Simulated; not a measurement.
# Al9 slab: levels of theory, part 2 of 2

The task, for Al9 slab: compare levels of theory; the runs are relaxing the atoms and single point.

DFT PBE, scalar-relativistic, plane waves, PAW, and further levels as typed in the inputs. The steps go on from the part before.

## Step 3: Single point: LDA

It takes the final geometry of step 2.

File input.yaml:

```yaml
crystal:
  lattice:
    - [2.8637824638, 0.0, 0.0]
    - [0.0, 2.8637824638, 0.0]
    - [0.0, 0.0, 32.2]
  atoms:
    - { symbol: Al, position: [0.0, 0.0, 0.248909056] }
    - { symbol: Al, position: [0.5, 0.5, 0.3123246344] }
    - { symbol: Al, position: [0.0, 0.0, 0.3751286022] }
    - { symbol: Al, position: [0.5, 0.5, 0.4379029724] }
    - { symbol: Al, position: [0.0, 0.0, 0.5000000007] }
    - { symbol: Al, position: [0.5, 0.5, 0.5620970273] }
    - { symbol: Al, position: [0.0, 0.0, 0.6248713983] }
    - { symbol: Al, position: [0.5, 0.5, 0.6876753656] }
    - { symbol: Al, position: [0.0, 0.0, 0.751090943] }
scf:
  occupations: { method: gaussian, width: 0.05 }
output: {}
kpoints:
  mp_grid: { grid: [20, 20, 1] }
efield:
  axis: 3
  dipole_correction: true
hamiltonian:
  xc: lda
```

The run is started by

```sh
dft run input.yaml --threads 4 --pin off --max-ram 11776MiB --backend cpu --events-out ev --progress --plain --runs-dir out
```

Standard output:

```text
Warning: RAYON_NUM_THREADS=4 ignored (pool sized by the plan → 4); use --threads N
Engine: dft, x86_64-unknown-linux-gnu
Pseudopotentials: kind: paw
Pseudopotential: Al, paw, valence charge 3, recommended cutoff 420 eV (normal), Al.paw
Functional definition: SPW92
  exchange = slater_x
  correlation = pw_c
Crystal: 9 atoms, lattice volume = 264.080 Å³
Basis set: ecut = 420 eV, 5167 PW (Γ)
Bands: 23, of which v1, the nominal top of the filled ones, is band 14 counted from 1 (13 counted from 0)
Symmetry: 8 space group operations
k-points: 66 of 400
Non-local potential: Al, projectors of the file, l = 0: 2, l = 1: 2, l = 2: 1
PAW form: soft (Blöchl's): semilocal exchange-correlation on the pseudo side does not see the compensation charge
PAW frozen core: Al, regenerated for the run's functional, and the local potential with it (the file was generated under x = pbe(κ = 0.804, μ = 0.2195149727645171), c = pbe(β = 0.06672455060314922))
PAW one-centre angular grid: Al, 110 points (default); XC on 64 Gauss nodes
Initial density: superposition of atomic densities (neutral atoms: chi_scale 0, normalization atom), corrected by the library's trained network
Initial wavefunctions: pseudopotential atomic-orbital guess
Functional: x = slater, c = lda
SCF iter   1: F=—  HF=-4614.685987 eV  |F-HF|=—  |Δ(HF+E_count)|=         —  Δρ=3.00e-3  dr2=4.12e-1  ethr=1.77e-3  p=0.000 e·Å  D=1.17e-10 V/Å  ΔV_dip=-0.00 eV  dr2_dipole=6.52e-7  V_vac-E_F(+/−)=4.26/4.26 eV  ⟨swp⟩=9.7  Hψ=10452  notcnv=0  defer=15
efield: sawtooth ramp at fractional position 0.9500 (placed from the atoms, in the widest stretch of the axis that holds none; the zero of the levels goes with the place), width 0.1000; the density the first Hamiltonian is built on has a dipole p = 0.000 e·Å; the dipole correction subtracts the counter field D = 1.17e-10 V/Å, which shifts the + side's vacuum level by -0.00 eV against the − side's; the planar-averaged density in the ramp window peaks in size at 1.3e-4 e/Å³
preconditioner: auto → LDOS  [metal: Δε(μ)=0.006 eV  Ē_g=6.728 eV  σ=0.050 eV  W_gap=0.07  n_scr=18 (ndim 8)  ℏωp=11.9 eV  f_vac=0.356  D(μ)=4.87/eV (n_scr^D=18)  β→1.0]
SCF iter   2: F=—  HF=-4614.667666 eV  |F-HF|=—  |Δ(HF+E_count)|=   1.83e-2  Δρ=7.46e-4  dr2=1.28e-2  ethr=1.52e-3  p=-0.000 e·Å  D=-4.45e-6 V/Å  ΔV_dip=0.00 eV  dr2_dipole=2.82e-7  V_vac-E_F(+/−)=4.38/4.38 eV  ⟨swp⟩=1.1  Hψ=2068  notcnv=0  defer=68
SCF iter   3: F=—  HF=-4614.667850 eV  |F-HF|=—  |Δ(HF+E_count)|=   1.83e-4  Δρ=2.19e-4  dr2=1.03e-3  ethr=4.75e-5  p=0.000 e·Å  D=3.22e-6 V/Å  ΔV_dip=-0.00 eV  dr2_dipole=1.49e-8  V_vac-E_F(+/−)=4.38/4.38 eV  ⟨swp⟩=1.5  Hψ=1472  notcnv=0  defer=200
SCF iter   4: F=—  HF=-4614.667810 eV  |F-HF|=—  |Δ(HF+E_count)|=   4.00e-5  Δρ=5.60e-5  dr2=4.35e-5  ethr=3.81e-6  p=0.000 e·Å  D=5.08e-7 V/Å  ΔV_dip=-0.00 eV  dr2_dipole=1.30e-9  V_vac-E_F(+/−)=4.38/4.38 eV  ⟨swp⟩=2.2  Hψ=1988  notcnv=0  defer=200
SCF iter   5: F=—  HF=-4614.667817 eV  |F-HF|=—  |Δ(HF+E_count)|=   7.53e-6  Δρ=1.43e-5  dr2=2.99e-6  ethr=1.61e-7  p=0.000 e·Å  D=1.08e-7 V/Å  ΔV_dip=-0.00 eV  dr2_dipole=2.57e-12  V_vac-E_F(+/−)=4.38/4.38 eV  ⟨swp⟩=2.4  Hψ=2156  notcnv=0  defer=200
SCF iter   6: F=—  HF=-4614.667817 eV  |F-HF|=—  |Δ(HF+E_count)|=   1.58e-7  Δρ=4.32e-6  dr2=2.08e-7  ethr=1.11e-8  p=0.000 e·Å  D=4.03e-8 V/Å  ΔV_dip=-0.00 eV  dr2_dipole=4.67e-13  V_vac-E_F(+/−)=4.37/4.37 eV  ⟨swp⟩=2.4  Hψ=2067  notcnv=0  defer=200
SCF iter   7: F=-4614.667817 eV  HF=-4614.667817 eV  |F-HF|=4.36e-9  |Δ(HF+E_count)|=   6.77e-9  Δρ=9.68e-7  dr2=9.15e-9  ethr=3.70e-10  p=-0.000 e·Å  D=-2.26e-8 V/Å  ΔV_dip=0.00 eV  dr2_dipole=3.49e-13  V_vac-E_F(+/−)=4.37/4.37 eV  ⟨swp⟩=2.2  Hψ=2727  notcnv=0
SCF 1 converged in 7 iterations: F = -4614.667817 eV  dr2 = 9.15e-9
SCF converged after 7 iterations
Free energy (F): -4614.667817 eV
Harris-Foulkes:  -4614.667817 eV  (|F-HF|=4.36e-9)
Internal energy: -4614.661240 eV  (E = F + TS)
E sigma→0 (E₀):  -4614.664529 eV
Entropy (-TS):   -0.006577 eV (-0.731 meV/atom)
Fermi energy:    2.498181 eV
Dipole field:    D = 0.000001 V/Å  (p = 0.000001 e·Å, saw-weighted, corrected)
Work function:   Φ+ = 4.3746 eV   Φ− = 4.3746 eV
Levels:          The Fermi level and band energies are counted from a zero that moves with the ramp; work functions are not
--- Per-component energies (eV) ---
  E_band       = -47.819583
  E_kinetic    = 200.079349
  E_local      = -8123.822579  (includes V_loc(G=0)·N_el)
  E_nonlocal   = 99.218029
  E_hartree    = 4035.814021
  E_xc         = -350.719309
  E_vxc        = -259.384629  (∫ρ·V_xc dr)
  E_paw        = -3988.863741  (= ΣΔE_a)
  E_vpaw       = -35.538868  (= ΣTr[D̂ρ^β])
  E_aug_tail   = -0.000036  (compensation charges beyond the density's cutoff)
  E_efield     = 0.000000  (sawtooth field / dipole correction)
  E_vefield    = 0.000000  (∫n·V_field dr)
  E_ewald      = 3513.131576
  E_core_change = 0.501449  (= ΣΔE_core)
  E_smearing   = -0.006577  (= −TS)
  E_closure    = -0.000000  (closes the sum)
  Σ components = -4614.667817   (vs F -4614.667817, Δ=0.00e0)
```

Wall time 6.4 s (4 threads of Intel Xeon Platinum 8259CL at 2.50GHz (Skylake/Cascade Lake), shared host); peak memory 0.67 GiB.

## Step 4: Single point: r2SCAN

It takes the final geometry of step 2.

Edit input.yaml of step 3 so:

```diff
@@ -24,2 +24,2 @@
 hamiltonian:
-  xc: lda
+  xc: r2scan
```

The run is started by

```sh
dft run input.yaml --threads 4 --pin off --max-ram 11776MiB --backend cpu --events-out ev --progress --plain --runs-dir out
```

Standard output:

```text
Warning: RAYON_NUM_THREADS=4 ignored (pool sized by the plan → 4); use --threads N
Engine: dft, x86_64-unknown-linux-gnu
Pseudopotentials: kind: paw
Pseudopotential: Al, paw, valence charge 3, recommended cutoff 500 eV (meta_gga), Al.paw
Functional definition: r2SCAN
  parameter k0 = 0.174
  parameter k1 = 0.065
  parameter a1 = 4.9479
  exchange = r2scan_x(k0 = k0, k1 = k1, a1 = a1)
  correlation = r2scan_c
Crystal: 9 atoms, lattice volume = 264.080 Å³
Basis set: ecut = 500 eV, 6773 PW (Γ), exchange–correlation on 96×96×960 points (64 copies of the dense FFT grid, shifted against one another)
Bands: 23, of which v1, the nominal top of the filled ones, is band 14 counted from 1 (13 counted from 0)
Symmetry: 8 space group operations
k-points: 66 of 400
Non-local potential: Al, projectors of the file, l = 0: 2, l = 1: 2, l = 2: 1
PAW form: soft (Blöchl's): semilocal exchange-correlation on the pseudo side does not see the compensation charge
PAW frozen core: Al, regenerated for the run's functional (the file was generated under x = pbe(κ = 0.804, μ = 0.2195149727645171), c = pbe(β = 0.06672455060314922))
PAW one-centre angular grid: Al, 302 points (default); XC on 160 Gauss nodes
Initial density: superposition of atomic densities (neutral atoms: chi_scale 0, normalization atom), corrected by the library's trained network
Initial wavefunctions: pseudopotential atomic-orbital guess
Functional: x = r2scan, c = r2scan; τ floored in thin density (d = 2e-4 eV/Å³)
SCF iter   1: F=—  HF=-4862.457766 eV  |F-HF|=—  |Δ(HF+E_count)|=         —  Δρ=3.05e-3  dr2=4.88e-1  dr2_τ=3.39e-2  ethr=1.77e-3  p=0.000 e·Å  D=1.14e-10 V/Å  ΔV_dip=-0.00 eV  dr2_dipole=1.92e-7  V_vac-E_F(+/−)=4.02/4.01 eV  ⟨swp⟩=10.0  Hψ=10578  notcnv=0  defer=22
efield: sawtooth ramp at fractional position 0.9500 (placed from the atoms, in the widest stretch of the axis that holds none; the zero of the levels goes with the place), width 0.1000; the density the first Hamiltonian is built on has a dipole p = 0.000 e·Å; the dipole correction subtracts the counter field D = 1.14e-10 V/Å, which shifts the + side's vacuum level by -0.00 eV against the − side's; the planar-averaged density in the ramp window peaks in size at 1.3e-4 e/Å³
preconditioner: auto → LDOS  [metal: Δε(μ)=0.018 eV  Ē_g=7.202 eV  σ=0.050 eV  W_gap=0.20  n_scr=18 (ndim 8)  ℏωp=11.9 eV  f_vac=0.356  D(μ)=3.82/eV (n_scr^D=16)  β→1.0]
SCF iter   2: F=—  HF=-4862.508993 eV  |F-HF|=—  |Δ(HF+E_count)|=   5.12e-2  Δρ=9.03e-4  dr2=3.36e-3  dr2_τ=5.00e-5  ethr=1.77e-3  p=-0.000 e·Å  D=-1.54e-6 V/Å  ΔV_dip=0.00 eV  dr2_dipole=3.73e-7  V_vac-E_F(+/−)=4.29/4.29 eV  ⟨swp⟩=2.0  Hψ=2311  notcnv=0  defer=190
SCF iter   3: F=—  HF=-4862.510309 eV  |F-HF|=—  |Δ(HF+E_count)|=   1.32e-3  Δρ=2.31e-4  dr2=3.51e-4  dr2_τ=1.12e-6  ethr=1.24e-5  p=0.000 e·Å  D=3.49e-7 V/Å  ΔV_dip=-0.00 eV  dr2_dipole=4.26e-9  V_vac-E_F(+/−)=4.30/4.30 eV  ⟨swp⟩=2.1  Hψ=2304  notcnv=0  defer=224
SCF iter   4: F=—  HF=-4862.510360 eV  |F-HF|=—  |Δ(HF+E_count)|=   5.03e-5  Δρ=5.14e-5  dr2=2.92e-5  dr2_τ=5.92e-8  ethr=1.30e-6  p=-0.000 e·Å  D=-1.17e-6 V/Å  ΔV_dip=0.00 eV  dr2_dipole=2.02e-10  V_vac-E_F(+/−)=4.30/4.30 eV  ⟨swp⟩=2.7  Hψ=2361  notcnv=0  defer=224
SCF iter   5: F=—  HF=-4862.510367 eV  |F-HF|=—  |Δ(HF+E_count)|=   7.20e-6  Δρ=1.27e-5  dr2=6.09e-7  dr2_τ=4.84e-9  ethr=1.08e-7  p=0.000 e·Å  D=5.97e-7 V/Å  ΔV_dip=-0.00 eV  dr2_dipole=1.72e-10  V_vac-E_F(+/−)=4.30/4.30 eV  ⟨swp⟩=2.4  Hψ=2115  notcnv=0  defer=224
SCF iter   6: F=-4862.510367 eV  HF=-4862.510367 eV  |F-HF|=5.32e-9  |Δ(HF+E_count)|=   5.02e-7  Δρ=3.21e-6  dr2=6.25e-8  dr2_τ=9.12e-11  ethr=3.70e-10  p=-0.000 e·Å  D=-3.56e-7 V/Å  ΔV_dip=0.00 eV  dr2_dipole=6.62e-11  V_vac-E_F(+/−)=4.30/4.30 eV  ⟨swp⟩=3.0  Hψ=3557  notcnv=0
SCF 1 converged in 6 iterations: F = -4862.510367 eV  dr2 = 6.25e-8
SCF converged after 6 iterations
Free energy (F): -4862.510367 eV
Harris-Foulkes:  -4862.510367 eV  (|F-HF|=5.32e-9)
Internal energy: -4862.505696 eV  (E = F + TS)
E sigma→0 (E₀):  -4862.508031 eV
Entropy (-TS):   -0.004672 eV (-0.519 meV/atom)
Fermi energy:    2.663655 eV
Dipole field:    D = 0.000009 V/Å  (p = 0.000013 e·Å, saw-weighted, corrected)
Work function:   Φ+ = 4.3008 eV   Φ− = 4.3011 eV
Levels:          The Fermi level and band energies are counted from a zero that moves with the ramp; work functions are not
--- Per-component energies (eV) ---
  E_band       = -51.370854
  E_kinetic    = 201.116641
  E_local      = -8112.928703  (includes V_loc(G=0)·N_el)
  E_nonlocal   = 86.627762
  E_hartree    = 4034.063779
  E_xc         = -326.650136
  E_vxc        = -275.174923  (∫ρ·V_xc dr)
  E_paw        = -4257.325636  (= ΣΔE_a)
  E_vpaw       = -30.078855  (= ΣTr[D̂ρ^β])
  E_aug_tail   = -0.000007  (compensation charges beyond the density's cutoff)
  E_vtau       = 10.926731  (kinetic-family band-sum trace: ∫τ·v_τ [+ j·A + Jᵃ·Aᵃ] dr)
  E_efield     = 0.000000  (sawtooth field / dipole correction)
  E_vefield    = 0.000000  (∫n·V_field dr)
  E_ewald      = 3513.131576
  E_core_change = -0.540972  (= ΣΔE_core)
  E_smearing   = -0.004672  (= −TS)
  E_closure    = 0.000000  (closes the sum)
  Σ components = -4862.510367   (vs F -4862.510367, Δ=0.00e0)
```

It took 13 s on 4 threads of Intel Xeon Platinum 8259CL at 2.50GHz (Skylake/Cascade Lake), shared host; peak memory 1.2 GiB.

## Step 5: The runs side by side

What follows sums up all 2 parts.

| step | level | energy (eV) | gap on the mesh (eV) | time |
| --- | --- | --- | --- | --- |
| 2 | PBE | -4836.535 | 0.00 | 30 s |
| 3 | LDA | -4614.665 | n/a | 6.4 s |
| 4 | r2SCAN | -4862.508 | n/a | 13 s |

Totals of different systems or levels have different zeros; only balanced differences at one level mean anything.

In words: The rows set the runs side by side; convergence of the settings was not tested in this session.
